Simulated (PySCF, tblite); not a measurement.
# C6H13BS: geometry, infrared bands and NMR shifts

Wanted: the infrared bands and NMR shifts of C6H13BS (`CSBC1CCCC1`), by calculation.

The runs use tblite 0.8.0 and PySCF 2.14.0, with density-fitted response routines of our own; the level of theory stands in each step. All values are computed, except where a source is named. Atoms are numbered from 0 throughout.

## Step 1: The molecule as given

21 atoms, charge 0, multiplicity 1; geometry from: force field or distance geometry start.

Bonds of the start (Å): C0–S1 1.84, S1–B2 1.88, B2–C3 1.60, C3–C4 1.52, C4–C5 1.52, C5–C6 1.53, C6–C7 1.53, C7–C3 1.53, C0–H8 1.11, C0–H9 1.12, C0–H10 1.10, B2–H11 1.18, C3–H12 1.12, C4–H13 1.12, C4–H14 1.12, C5–H15 1.12, C5–H16 1.10, C6–H17 1.11, C6–H18 1.11, C7–H19 1.11, C7–H20 1.11.

## Step 2: Optimising the geometry with GFN2-xTB

What the job is given:

```
{"job": {"kind": "relax", "xc": "GFN2-xTB", "basis": "xTB"}, "charge": 0, "multiplicity": 1}
C      3.474400     0.471800    -0.329300
S      2.439100     1.504500    -1.441100
B      1.004100     0.288000    -1.427000
C     -0.139500     0.399700    -0.313700
C     -1.534000     0.576000    -0.879200
C     -2.490400     0.038600     0.172000
C     -1.662600    -0.873500     1.079100
C     -0.231600    -0.862600     0.547600
H      3.661900    -0.519700    -0.790000
H      2.955900     0.341100     0.655700
H      4.434300     0.981400    -0.163200
H      0.943300    -0.565500    -2.244000
H      0.086000     1.256300     0.369800
H     -1.654000    -0.019000    -1.822200
H     -1.741300     1.656700    -1.106100
H     -2.907700     0.882800     0.779900
H     -3.322700    -0.514500    -0.294800
H     -1.676500    -0.491100     2.124200
H     -2.075500    -1.906400     1.089900
H      0.512000    -0.854800     1.375300
H     -0.084100    -1.772900    -0.072500
```

On the command line:

```console
$ OMP_NUM_THREADS=1 python probes_run.py task.json out
```

The driver reads the jobs from task.json and runs them one after another.

Log:

```text
step      E/eV     max force
  0    -651.59234    1.666
  1    -651.72629    0.475
  2    -651.75045    0.360
  3    -651.76352    0.221
  4    -651.76844    0.155
  5    -651.77150    0.106
  6    -651.77438    0.143
  7    -651.77731    0.114
  8    -651.77939    0.094
  9    -651.78077    0.079
 10    -651.78183    0.075
 11    -651.78300    0.084
 12    -651.78445    0.112
 13    -651.78617    0.109
 14    -651.78807    0.111
 15    -651.79002    0.110
 16    -651.79187    0.109
 17    -651.79362    0.107
 18    -651.79529    0.110
 19    -651.79679    0.098
 20    -651.79811    0.091
 21    -651.79937    0.094
 22    -651.80073    0.124
 23    -651.80220    0.111
 24    -651.80380    0.113
 25    -651.80600    0.122
 26    -651.81014    0.293
 27    -651.81830    0.559
 28    -651.83110    0.798
 29    -651.85419    0.836
 30    -651.89618    0.598
 31    -651.93132    0.578
 32    -651.94646    1.039
 33    -651.99422    0.636
 34    -652.05454    0.502
 35    -652.11777    0.466
 36    -652.14445    0.444
 37    -652.17592    0.336
 38    -652.20254    0.346
 39    -652.22674    0.309
 40    -652.23454    0.421
 41    -652.24770    0.320
 42    -652.25700    0.269
 43    -652.28370    0.241
 44    -652.30227    0.291
 45    -652.32198    0.338
 46    -652.33659    0.279
 47    -652.35336    0.239
 48    -652.36529    0.211
 49    -652.37591    0.249
 50    -652.38586    0.339
 51    -652.39557    0.377
 52    -652.40702    0.326
 53    -652.41779    0.231
 54    -652.42814    0.194
 55    -652.43702    0.178
 56    -652.44459    0.189
 57    -652.45013    0.180
 58    -652.45364    0.111
 59    -652.45579    0.105
 60    -652.45738    0.091
 61    -652.45877    0.082
 62    -652.46005    0.084
 63    -652.46113    0.075
 64    -652.46203    0.071
 65    -652.46285    0.063
 66    -652.46391    0.070
 67    -652.46496    0.078
 68    -652.46588    0.070
 69    -652.46670    0.053
 70    -652.46754    0.056
 71    -652.46842    0.059
 72    -652.46931    0.063
 73    -652.47015    0.059
 74    -652.47093    0.061
 75    -652.47174    0.057
 76    -652.47272    0.076
 77    -652.47395    0.099
 78    -652.47520    0.092
 79    -652.47606    0.055
 80    -652.47649    0.039
 81    -652.47676    0.042
 82    -652.47709    0.047
 83    -652.47750    0.053
 84    -652.47789    0.051
 85    -652.47818    0.041
 86    -652.47840    0.036
 87    -652.47859    0.036
 88    -652.47877    0.032
 89    -652.47894    0.032
 90    -652.47914    0.035
 91    -652.47946    0.049
 92    -652.47997    0.058
 93    -652.48066    0.059
 94    -652.48132    0.048
 95    -652.48180    0.043
 96    -652.48218    0.041
 97    -652.48254    0.039
 98    -652.48291    0.045
 99    -652.48322    0.039
100    -652.48349    0.035
101    -652.48369    0.035
102    -652.48387    0.027
103    -652.48399    0.023
104    -652.48411    0.027
105    -652.48428    0.033
106    -652.48455    0.036
107    -652.48488    0.047
108    -652.48528    0.055
109    -652.48566    0.059
110    -652.48626    0.051
111    -652.48685    0.058
112    -652.48803    0.082
113    -652.48930    0.086
114    -652.49052    0.130
115    -652.48772    0.249
116    -652.49224    0.069
117    -652.49271    0.052
118    -652.49366    0.068
119    -652.49405    0.067
120    -652.49453    0.058
121    -652.49488    0.071
122    -652.49516    0.034
123    -652.49545    0.050
124    -652.49576    0.054
125    -652.49595    0.058
126    -652.49624    0.051
127    -652.49658    0.056
128    -652.49697    0.041
129    -652.49735    0.046
130    -652.49770    0.047
131    -652.49365    0.370
132    -652.49813    0.042
133    -652.49835    0.033
134    -652.49889    0.071
135    -652.49906    0.030
136    -652.49938    0.019
137    -652.49974    0.022
138    -652.49989    0.054
139    -652.50000    0.025
140    -652.50011    0.017
141    -652.50023    0.029
142    -652.50030    0.026
143    -652.50040    0.017
144    -652.50046    0.018
145    -652.50051    0.032
146    -652.50055    0.021
147    -652.50062    0.017
148    -652.50070    0.020
149    -652.50079    0.029
150    -652.50090    0.030
151    -652.50102    0.031
152    -652.50117    0.030
153    -652.50137    0.031
154    -652.50161    0.049
155    -652.50188    0.050
156    -652.50218    0.064
157    -652.50252    0.063
158    -652.50297    0.054
159    -652.50355    0.043
160    -652.50403    0.056
161    -652.50451    0.079
162    -652.50496    0.083
163    -652.50533    0.068
164    -652.50558    0.040
165    -652.50573    0.026
166    -652.50582    0.030
167    -652.50588    0.026
168    -652.50592    0.018
169    -652.50594    0.011
170    -652.50596    0.009
```

Along the way: (not every step is listed)

```
step  energy from step 0 (eV)  largest force (eV/Å)
   0                   0.0000                1.6662
   1                  -0.1339                0.4746
   2                  -0.1581                0.3599
   3                  -0.1712                0.2211
   4                  -0.1761                0.1548
   5                  -0.1792                0.1059
   6                  -0.1820                0.1430
   7                  -0.1850                0.1140
   8                  -0.1870                0.0943
  23                  -0.2099                0.1108
  38                  -0.6102                0.3457
  53                  -0.8254                0.2307
  68                  -0.8735                0.0699
  83                  -0.8852                0.0530
  98                  -0.8906                0.0453
 113                  -0.8970                0.0860
 128                  -0.9046                0.0411
 143                  -0.9081                0.0171
 158                  -0.9106                0.0545
 165                  -0.9134                0.0264
 166                  -0.9135                0.0301
 167                  -0.9135                0.0256
 168                  -0.9136                0.0181
 169                  -0.9136                0.0109
 170                  -0.9136                0.0088
```

Distances of close pairs at the start and the end, largest changes first:

```
  bond  before (Å)  after (Å)  change (Å)
 S1–B2       1.881      1.757      -0.124
 C0–H9       1.121      1.085      -0.036
C4–H14       1.124      1.090      -0.034
C4–H13       1.121      1.091      -0.031
C5–H15       1.121      1.090      -0.030
 C0–H8       1.109      1.084      -0.025
C6–H18       1.112      1.089      -0.023
C3–H12       1.119      1.096      -0.023
```

The final coordinates are the input of the step that follows.

## Step 3: Vibrational analysis with GFN2-xTB

What the job is given:

```
{"job": {"kind": "ir", "xc": "GFN2-xTB", "basis": "xTB"}, "charge": 0, "multiplicity": 1}
C      3.078900     0.805452     0.048979
S      2.707255     0.349400    -1.685037
B      0.970368     0.093210    -1.755392
C     -0.000329     0.199349    -0.511374
C     -1.449434     0.586526    -0.837941
C     -2.260275     0.151553     0.391157
C     -1.426096    -0.944937     1.078725
C     -0.208047    -1.164644     0.176689
H      2.739085     0.019877     0.714650
H      2.596019     1.747640     0.286588
H      4.155883     0.913478     0.120702
H      0.573413    -0.214934    -2.812125
H      0.359125     0.894627     0.256065
H     -1.781681     0.038884    -1.720774
H     -1.553687     1.651351    -1.044213
H     -2.408353     0.994394     1.067055
H     -3.244502    -0.214072     0.100547
H     -1.102030    -0.610091     2.065153
H     -1.992033    -1.866145     1.212164
H      0.666857    -1.493451     0.737709
H     -0.429357    -1.920525    -0.578852
```

Log:

```text
mode    cm-1     km/mol
  1      34.9      0.16
  2      49.9      0.15
  3      97.9      2.81
  4     106.3      0.91
  5     140.0      0.06
  6     191.2      0.52
  7     284.7      1.18
  8     325.0      1.03
  9     359.4      0.37
 10     546.0      6.57
 11     619.9      0.10
 12     695.9     71.22
 13     709.7     14.11
 14     799.1      0.56
 15     816.9     18.45
 16     841.0      2.12
 17     909.7      2.68
 18     932.2      3.07
 19     948.3     20.86
 20     961.3      0.95
 21     997.1      1.26
 22     998.4      1.41
 23    1007.7      3.48
 24    1017.4      3.99
 25    1086.8     75.63
 26    1107.9     20.25
 27    1121.6      0.56
 28    1166.3     49.96
 29    1188.3      1.30
 30    1206.7     10.63
 31    1219.0      1.11
 32    1261.4      5.57
 33    1280.5      7.20
 34    1307.9      0.29
 35    1311.1      0.57
 36    1313.8      1.71
 37    1319.9      2.26
 38    1341.7     15.57
 39    1449.6      6.15
 40    1458.2      6.13
 41    1484.6      0.10
 42    1496.0      0.11
 43    1498.2      0.07
 44    1514.9      0.28
 45    2652.1     93.48
 46    2920.4     34.14
 47    2967.9      1.87
 48    2977.3     13.77
 49    2983.3      7.25
 50    2993.2     30.64
 51    2998.2    130.59
 52    3000.0     40.00
 53    3005.4     96.77
 54    3011.0     63.75
 55    3040.0      3.77
 56    3053.0      6.11
 57    3063.0      3.04
```

Which atoms move in the most intense modes:

```csv
cm⁻¹,km/mol,atoms
696,71.2,"H11 60 %, B2 32 %"
1087,75.6,"B2 26 %, C3 14 %, H11 12 %, H12 10 %"
1166,50.0,"H18 20 %, H16 13 %, C3 10 %"
2652,93.5,H11 92 %
2998,130.6,"H15 39 %, H13 27 %, H17 13 %"
3000,40.0,"H16 31 %, H14 31 %, H17 14 %"
3005,96.8,"H14 41 %, H18 30 %"
3011,63.8,"H16 43 %, H18 31 %"
```

## Step 4: Chemical shifts: PBE0/pcSseg-1

The job, as its differences from that of step 3:

```diff
@@ -1,2 +1,2 @@
-{"job": {"kind": "ir", "xc": "GFN2-xTB", "basis": "xTB"}, "charge": 0, "multiplicity": 1}
+{"job": {"kind": "nmr", "xc": "PBE0", "basis": "pcSseg-1"}, "charge": 0, "multiplicity": 1}
 C      3.078900     0.805452     0.048979
```

Level: GIAO PBE0/pcSseg-1 NMR shielding, non-relativistic, gas phase.

Log:

```text
coarse grid: 17288 points
cycle   1  E = -658.9159694602  dE =  7.902e-01  |g| = 4.040e-01  |ddm| = 4.000e+00
cycle   2  E = -658.9046092591  dE =  1.136e-02  |g| = 4.740e-01  |ddm| = 8.779e-01
cycle   3  E = -658.9631758396  dE = -5.857e-02  |g| = 6.079e-02  |ddm| = 5.017e-01
cycle   4  E = -658.9640408146  dE = -8.650e-04  |g| = 1.837e-02  |ddm| = 9.401e-02
cycle   5  E = -658.9641162575  dE = -7.544e-05  |g| = 6.272e-03  |ddm| = 2.562e-02
cycle   6  E = -658.9641253227  dE = -9.065e-06  |g| = 1.993e-03  |ddm| = 8.113e-03
final grid: 160040 points
cycle   7  E = -659.0139295580  dE = -5.836e-05  |g| = 1.103e-02  |ddm| = 3.987e-02
cycle   8  E = -659.0139067414  dE =  2.282e-05  |g| = 1.458e-02  |ddm| = 2.240e-02
cycle   9  E = -659.0139606432  dE = -5.390e-05  |g| = 6.174e-04  |ddm| = 1.350e-02
cycle  10  E = -659.0139607335  dE = -9.034e-08  |g| = 2.113e-04  |ddm| = 9.747e-04
cycle  11  E = -659.0139607431  dE = -9.544e-09  |g| = 7.727e-05  |ddm| = 2.505e-04
cycle  12  E = -659.0139607446  dE = -1.511e-09  |g| = 1.788e-05  |ddm| = 9.443e-05
cycle  13  E = -659.0139607447  dE = -1.014e-10  |g| = 3.767e-06  |ddm| = 2.550e-05
converged SCF energy = -659.0139607447

GIAO shielding tensors (ppm)
atom      isotropic    diamagn.    paramagn.     s11        s22        s33       span
  0 C      169.709     252.122     -82.412    161.064    161.603    186.461     25.397
  1 S      416.506    1057.572    -641.065    159.091    528.025    562.403    403.312
  2 B       29.898     192.535    -162.637    -43.165     17.861    114.999    158.164
  3 C      148.096     252.063    -103.966    115.899    160.704    167.686     51.787
  4 C      150.282     247.096     -96.814    121.993    156.472    172.381     50.388
  5 C      159.753     248.068     -88.315    129.173    173.025    177.061     47.888
  6 C      158.630     247.666     -89.036    129.674    169.087    177.129     47.455
  7 C      155.048     248.708     -93.660    124.100    167.404    173.639     49.539
  8 H       29.381      32.870      -3.489     23.947     29.423     34.774     10.827
  9 H       29.276      31.883      -2.607     24.838     27.774     35.215     10.377
 10 H       29.614      28.467       1.147     24.209     27.170     37.464     13.254
 11 H       24.822      29.613      -4.792     20.993     25.476     27.996      7.004
 12 H       30.115      36.062      -5.947     25.006     28.704     36.636     11.631
 13 H       30.142      31.495      -1.353     24.747     28.600     37.079     12.332
 14 H       29.762      30.758      -0.996     24.968     27.924     36.396     11.428
 15 H       30.010      30.154      -0.144     24.942     27.817     37.271     12.329
 16 H       29.850      29.112       0.738     24.607     27.545     37.399     12.792
 17 H       30.053      30.954      -0.901     24.891     28.119     37.149     12.258
 18 H       29.814      29.652       0.162     24.762     27.448     37.231     12.469
 19 H       30.195      32.437      -2.242     24.421     29.615     36.549     12.128
 20 H       30.576      32.160      -1.585     25.465     29.359     36.902     11.437
```

It took 84 s on 1 thread of Arm Neoverse N1, shared host; peak memory 1 GiB.

The references, computed at this level on geometries of the same kind, shield at (ppm): ¹H TMS 31.72, ¹³C TMS 186.9, ¹¹B BF3·OEt2 100.1, ³³S CS2 504. Their shielding less the atom's gives the shift. The references are single molecules in the gas phase. Atoms listed in one row are averaged.

| atoms | environment | σ (ppm) | δ (ppm) | δ scaled to CDCl3 |
| --- | --- | --- | --- | --- |
| C3 | sp3 CH bonded to B | 148.1 | 38.8 | 36.0 |
| C4, C7 | sp3 CH2 in a ring | 152.7 | 34.3 | 31.5 |
| C5, C6 | sp3 CH2 in a ring | 159.2 | 27.7 | 25.2 |
| C0 | methyl carbon bonded to S | 169.7 | 17.2 | 10.5 |
| H11 | hydrogen on a boron bonded to C, S | 24.82 | 6.90 | – |
| H8, H9, H10 | hydrogen on a methyl carbon bonded to S | 29.42 | 2.29 | 2.27 |
| H16, H18 | hydrogen on an sp3 CH2 in a ring | 29.83 | 1.88 | 1.88 |
| H14, H19 | hydrogen on an sp3 CH2 in a ring | 29.98 | 1.74 | 1.74 |
| H15, H17 | hydrogen on an sp3 CH2 in a ring | 30.03 | 1.69 | 1.69 |
| H12 | hydrogen on an sp3 CH bonded to B | 30.12 | 1.60 | 1.62 |
| H13, H20 | hydrogen on an sp3 CH2 in a ring | 30.36 | 1.36 | 1.39 |
| S1 | sulfur bonded to C, B | 417 | 87 | – |
| B2 | boron bonded to C, S, H | 29.9 | 70.2 | – |

The scaled column applies a straight-line fit of computed shieldings to shifts measured in CDCl3, with any fitted terms for Cl, Br or S neighbours (root-mean-square error 0.16 ppm for H, 1.9 ppm for C).

Charges from the same density, by scheme (e):

```
 atoms  Mulliken    IAO  Hirshfeld  ESP fit
    C0     -0.39  -0.50      -0.11    -0.35
    S1     -0.17   0.15      -0.01    -0.14
    B2      0.28  -0.07       0.09    -0.15
    C3     -0.52  -0.24      -0.10     0.52
C4, C7     -0.18  -0.25      -0.07    -0.14
C5, C6     -0.21  -0.27      -0.07    -0.07
```

Mayer bond orders: C0–S1 1.00, S1–B2 1.31, B2–C3 0.95, C3–C4 1.01, C4–C5 1.04, C5–C6 1.03, C6–C7 1.04, C7–C3 1.00.

Ring of atoms C3, C4, C5, C6, C7: NICS(0) -5.8, NICS(1) -4.1, NICS(1)zz -4.8 ppm.

Orbitals, density, ELF and potential are computed afterwards from the orbital file.

Frontier orbitals at PBE0/pcSseg-1, with the share of their density that lies nearest to each atom:

```csv
orbital,energy (eV),lies on
HOMO,-7.56,S1 70 %; B2 12 %
LUMO,-0.65,B2 48 %; S1 18 %; H11 13 %
```

ELF in a plane through or near 7 of the atoms.

Values, 10 rows by 14 columns:
```
0.00 0.00 0.00 0.00 0.00 0.00 0.00 0.00 0.00 0.00 0.00 0.00 0.00 0.00
0.00 0.00 0.00 0.00 0.00 0.00 0.00 0.00 0.00 0.00 0.00 0.00 0.00 0.00
0.00 0.00 0.00 0.35 0.37 0.08 0.06 0.01 0.17 0.10 0.00 0.00 0.00 0.00
0.00 0.00 0.19 0.83 0.86 0.54 0.28 0.15 0.77 0.39 0.02 0.00 0.00 0.00
0.00 0.00 0.02 0.45 0.64 0.31 0.77 0.73 0.23 0.61 0.99 0.80 0.00 0.00
0.00 0.01 0.92 0.79 0.43 0.05 0.74 0.57 0.17 0.38 0.93 0.55 0.00 0.00
0.00 0.01 0.99 0.79 0.98 0.81 0.02 0.06 0.66 0.52 0.04 0.00 0.00 0.00
0.00 0.00 0.02 0.05 0.83 0.33 0.00 0.03 1.00 0.75 0.02 0.00 0.00 0.00
0.00 0.00 0.00 0.00 0.00 0.00 0.00 0.00 0.45 0.10 0.00 0.00 0.00 0.00
0.00 0.00 0.00 0.00 0.00 0.00 0.00 0.00 0.00 0.00 0.00 0.00 0.00 0.00
```
The map spans 13.6 Å across and 9.7 Å up, centred on the molecule. Atoms in the plane (x, y in Å): C0 (-3.1, -0.5), C3 (-0.1, 0.4), C4 (1.2, 1.1), H8 (-2.6, -1.3), H10 (-4.2, -0.7), H16 (3.2, 0.4), H17 (1.5, -2.0).

On the surface of density 0.002 e/bohr³ the electrostatic potential runs from -0.80 V near S1 to 0.94 V near H8.

## Step 5: What came out

| quantity | value |
| --- | --- |
| strongest single infrared mode (GFN2-xTB) | 2998 cm⁻¹, 131 km/mol |
| zero-point energy (GFN2-xTB) | 113.2 kcal/mol |
| ¹³C shifts against TMS (PBE0/pcSseg-1) | 38.8, 34.3, 27.7, 17.2 ppm |
| ¹H shifts against TMS (PBE0/pcSseg-1) | 6.90, 2.29, 1.88, 1.74, 1.69, 1.60, 1.36 ppm |
| ³³S shifts against CS2 (PBE0/pcSseg-1) | 87 ppm |
| ¹¹B shifts against BF3·OEt2 (PBE0/pcSseg-1) | 70.2 ppm |
| surface potential, least and greatest | -0.80 V and 0.94 V |

Relaxing lowered the energy by 0.914 eV in 170 steps; the bonded pair that moved most is S1–B2, from 1.881 to 1.757 Å. All 57 modes are real, so the xTB geometry is a minimum. Unscaled tight-binding wavenumbers are off by several per cent, some by more. Its intensities can rank the bands wrongly. At PBE0/pcSseg-1: The largest span, 403 ppm, is at S1, where the paramagnetic term is -641 ppm. At PBE0/pcSseg-1, counted by nearest atom on the grid, the HOMO lies on S1 70 %; B2 12 %, the LUMO on B2 48 %; S1 18 %.
